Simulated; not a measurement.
# Ga on Al(100): molecular dynamics, part 3 of 3

Aim: see how the atoms of the slab or sheet move when hot. The start is relaxed first. Runs: 90 steps of 2 fs under a Langevin thermostat at 900 K; 130 steps of 2 fs under a Langevin thermostat at 1800 K. The slab cell is 2×2, 4 layers thick, and the adsorbate is set down on it by hand.

DFT PBE+D3(BJ), plane waves, PAW, scalar-relativistic, no spin polarisation.

## 11. Frames from the trajectory

Positions (Å) and forces (eV/Å):

```xyz
17
Lattice="5.728 0.000 0.000 0.000 5.728 0.000 0.000 0.000 18.075" Properties=species:S:1:pos:R:3:forces:R:3 pbc="T T T" time_fs=44.0 T=1895 dE=-0.2523
Al    1.432    1.432    1.000    0.086   -0.007    0.227
Al    4.296    1.432    1.000   -0.072    0.107    0.217
Al    1.432    4.296    1.000   -0.036   -0.015    0.289
Al    4.296    4.296    1.000    0.104   -0.106    0.251
Al    0.041    0.188    3.089    0.191   -0.577   -0.050
Al    2.897   -0.220    3.108   -0.364    0.435   -0.391
Al    0.006    2.976    3.178    0.170    0.079   -0.341
Al    2.798    2.637    3.214   -0.245    0.055   -0.811
Al    1.558    1.520    5.499   -0.465   -0.335   -0.541
Al    4.345    1.341    5.087    0.112   -0.168    0.619
Al    1.310    4.463    5.418   -0.477   -0.467   -0.354
Al    4.028    4.096    5.039    0.848    0.230    0.840
Al   -0.281   -0.108    7.367    1.480   -0.304   -0.098
Al    3.048   -0.141    7.141   -1.496    0.462    0.405
Al   -0.085    2.664    7.273   -0.608    0.885   -0.270
Al    2.792    2.905    7.379    0.426    0.040    0.087
Ga    1.343    1.329    8.982    0.347   -0.315   -0.081
17
Lattice="5.728 0.000 0.000 0.000 5.728 0.000 0.000 0.000 18.075" Properties=species:S:1:pos:R:3:forces:R:3 pbc="T T T" time_fs=86.0 T=1623 dE=0.0214
Al    1.432    1.432    1.000   -0.021    0.015    0.317
Al    4.296    1.432    1.000    0.071    0.023    0.173
Al    1.432    4.296    1.000   -0.011   -0.036    0.248
Al    4.296    4.296    1.000    0.032   -0.076    0.228
Al    0.015    0.069    3.090    0.003    0.291    0.125
Al    2.851   -0.203    3.125   -0.135    0.417   -0.386
Al   -0.026    3.073    3.213    1.132   -0.833   -0.885
Al    2.984    2.621    3.175   -1.033   -0.142   -0.961
Al    1.652    1.408    5.470   -0.835    0.049   -0.510
Al    4.405    1.517    5.218    0.186   -1.480    0.214
Al    1.480    4.420    5.350   -0.715   -0.596    0.016
Al    4.132    4.034    4.957    0.504    1.626    1.763
Al   -0.208   -0.243    7.425    0.919   -0.078   -0.365
Al    3.018   -0.127    7.247   -0.796    0.144    0.160
Al   -0.158    2.681    7.278    0.139    0.477   -0.002
Al    2.758    2.797    7.386    0.263    0.290    0.156
Ga    1.238    1.292    9.084    0.296   -0.089   -0.289
17
Lattice="5.728 0.000 0.000 0.000 5.728 0.000 0.000 0.000 18.075" Properties=species:S:1:pos:R:3:forces:R:3 pbc="T T T" time_fs=130.0 T=1162 dE=0.6741
Al    1.432    1.432    1.000    0.166    0.220    0.195
Al    4.296    1.432    1.000   -0.127    0.069    0.321
Al    1.432    4.296    1.000    0.017   -0.175    0.131
Al    4.296    4.296    1.000   -0.097   -0.008    0.337
Al    0.116    0.149    3.016   -0.936   -0.284    0.187
Al    2.676   -0.219    3.142    1.207   -0.203   -0.734
Al   -0.048    3.007    3.115    0.377   -0.101   -0.024
Al    2.859    2.442    3.422   -0.494    1.101   -1.337
Al    1.632    1.210    5.399   -1.155    1.786   -0.003
Al    4.449    1.327    5.109    0.477   -0.176    0.765
Al    1.543    4.512    5.285   -1.639   -2.382   -0.279
Al    4.176    4.169    5.144    1.032   -0.226    0.006
Al   -0.381   -0.252    7.355    1.672    0.050   -0.013
Al    2.938   -0.161    7.061   -0.793    0.504    1.491
Al   -0.143    2.701    7.401   -0.573    0.389   -0.774
Al    2.679    2.861    7.357    0.418   -0.128   -0.131
Ga    1.193    1.314    9.043    0.448   -0.437   -0.138
17
Lattice="5.728 0.000 0.000 0.000 5.728 0.000 0.000 0.000 18.075" Properties=species:S:1:pos:R:3:forces:R:3 pbc="T T T" time_fs=174.0 T=1520 dE=0.5401
Al    1.432    1.432    1.000    0.151    0.274    0.048
Al    4.296    1.432    1.000   -0.230    0.181    0.080
Al    1.432    4.296    1.000    0.091   -0.235    0.290
Al    4.296    4.296    1.000   -0.200   -0.111    0.322
Al    0.018    0.104    2.863   -0.991   -0.198    0.470
Al    2.539   -0.058    3.246    1.085   -2.020   -0.363
Al   -0.051    3.008    3.182    0.518   -0.334   -0.536
Al    2.868    2.301    3.265    0.081    2.557   -0.336
Al    1.525    1.374    5.442   -0.474    0.510   -0.205
Al    4.565    1.235    5.144   -0.338    0.010    0.039
Al    1.431    4.363    5.389   -0.869   -1.027   -0.757
Al    4.298    4.092    5.152    0.006   -0.032   -0.187
Al   -0.291   -0.265    7.341    1.099   -0.014    0.172
Al    2.962   -0.151    6.937   -0.346    0.710    1.259
Al   -0.284    2.637    7.342    0.398    0.179   -0.080
Al    2.799    2.927    7.296   -0.199   -0.397    0.151
Ga    1.202    1.308    9.236    0.219   -0.053   -0.366
17
Lattice="5.728 0.000 0.000 0.000 5.728 0.000 0.000 0.000 18.075" Properties=species:S:1:pos:R:3:forces:R:3 pbc="T T T" time_fs=216.0 T=1544 dE=1.3399
Al    1.432    1.432    1.000   -0.366   -0.037   -0.319
Al    4.296    1.432    1.000    0.084   -0.044   -0.048
Al    1.432    4.296    1.000    0.170   -0.174    0.262
Al    4.296    4.296    1.000   -0.340   -0.063    0.166
Al   -0.024   -0.018    2.905   -1.491    0.463    0.280
Al    2.398    0.126    3.238    1.558   -2.306    0.350
Al   -0.113    3.060    3.112    0.909   -1.143   -0.652
Al    2.805    2.434    2.960    0.215    2.809    0.639
Al    1.434    1.398    5.575    0.274    0.482   -0.701
Al    4.587    1.295    5.141   -1.042   -0.579   -0.618
Al    1.403    4.396    5.523   -1.258   -1.147   -1.444
Al    4.195    4.010    4.947   -0.346    0.804    0.647
Al   -0.387   -0.378    7.372    1.217   -0.091    0.097
Al    2.911   -0.153    6.998    0.028    1.185    1.090
Al   -0.330    2.472    7.259    0.534    0.689    0.588
Al    2.861    2.991    7.253   -0.309   -0.749    0.309
Ga    1.212    1.341    9.249    0.164   -0.100   -0.644
17
Lattice="5.728 0.000 0.000 0.000 5.728 0.000 0.000 0.000 18.075" Properties=species:S:1:pos:R:3:forces:R:3 pbc="T T T" time_fs=260.0 T=2539 dE=0.5665
Al    1.432    1.432    1.000   -0.071   -0.011    0.339
Al    4.296    1.432    1.000    0.161   -0.196   -0.077
Al    1.432    4.296    1.000    0.200   -0.006    0.313
Al    4.296    4.296    1.000   -0.256    0.178    0.182
Al   -0.061    0.020    3.053   -0.492    0.401   -0.287
Al    2.510   -0.023    3.385    0.711   -0.421   -0.617
Al   -0.058    3.084    3.023    0.757   -0.940    0.169
Al    3.000    2.539    3.031   -0.735    0.902    0.227
Al    1.444    1.426    5.734   -0.458    0.295   -0.760
Al    4.460    1.190    5.144   -0.310    0.429    0.195
Al    1.280    4.393    5.448   -0.448   -0.832   -0.328
Al    4.083    4.123    5.021    0.347   -0.261    0.350
Al   -0.350   -0.452    7.426    1.536    0.358    0.164
Al    3.000   -0.126    7.104   -1.234    0.450    0.617
Al   -0.483    2.579    7.355    1.888   -0.295   -0.024
Al    2.897    2.915    7.388   -1.676    0.110    0.056
Ga    1.255    1.411    9.125    0.082   -0.161   -0.519
```

Reading of run 2. Against a set 1800 K the second half averages 1729 K with a spread of 397 K (in equilibrium 13 atoms would scatter by about 408 K, over a far longer run). A friction of 0.5 per fs wipes out velocities within 2 fs: the temperature is held, but the motion is overdamped and says nothing of rates. No atom gets farther than 0.73 Å from its start, with the drift of the whole removed, against a typical distance of 2.6 Å between sites at the start.

## 12. Outcome

The summary covers parts 1 to 3.

| quantity | value |
| --- | --- |
| relaxation of the start | 4 moves, 0.306 eV lower |
| run 1: length | 90 steps of 2 fs |
| run 1: temperature, first and last step | 900 and 1191 K |
| run 1: temperature, second half | mean 880 K, from 602 to 1428 K |
| run 1: potential energy, second half | +65 meV/atom from this run's first step |
| run 1: mean square displacement, second half | Al 0.084, Ga 0.021 Å² |
| run 2: length | 130 steps of 2 fs |
| run 2: temperature, first and last step | 1800 and 2539 K |
| run 2: temperature, second half | mean 1729 K, from 1021 to 2665 K |
| run 2: potential energy, second half | +56 meV/atom from this run's first step |
| run 2: mean square displacement, second half | Al 0.101, Ga 0.079 Å², under heavy friction |

**Reading.** Mean temperatures of the second halves: 880 K, 1729 K. In the last run: no atom gets farther than 0.73 Å from its start, with the drift of the whole removed, against a typical distance of 2.6 Å between sites at the start. Averages from a run of 260 fs with 17 atoms are rough.

Wall time of the runs with 17 atoms in the input: PBE-D3(BJ) relaxation, 84 s; PBE-D3(BJ) dynamics run (2 runs), 17 to 26 min each. They ran on one thread of Arm Neoverse V1. Launch command: `dft run input.yaml --threads 1 --pin off --max-ram 3072MiB --backend cpu --events-out ev --progress --plain --runs-dir out`. Each time covers all that its run computed. The hosts were shared with other jobs. The program was a development build.
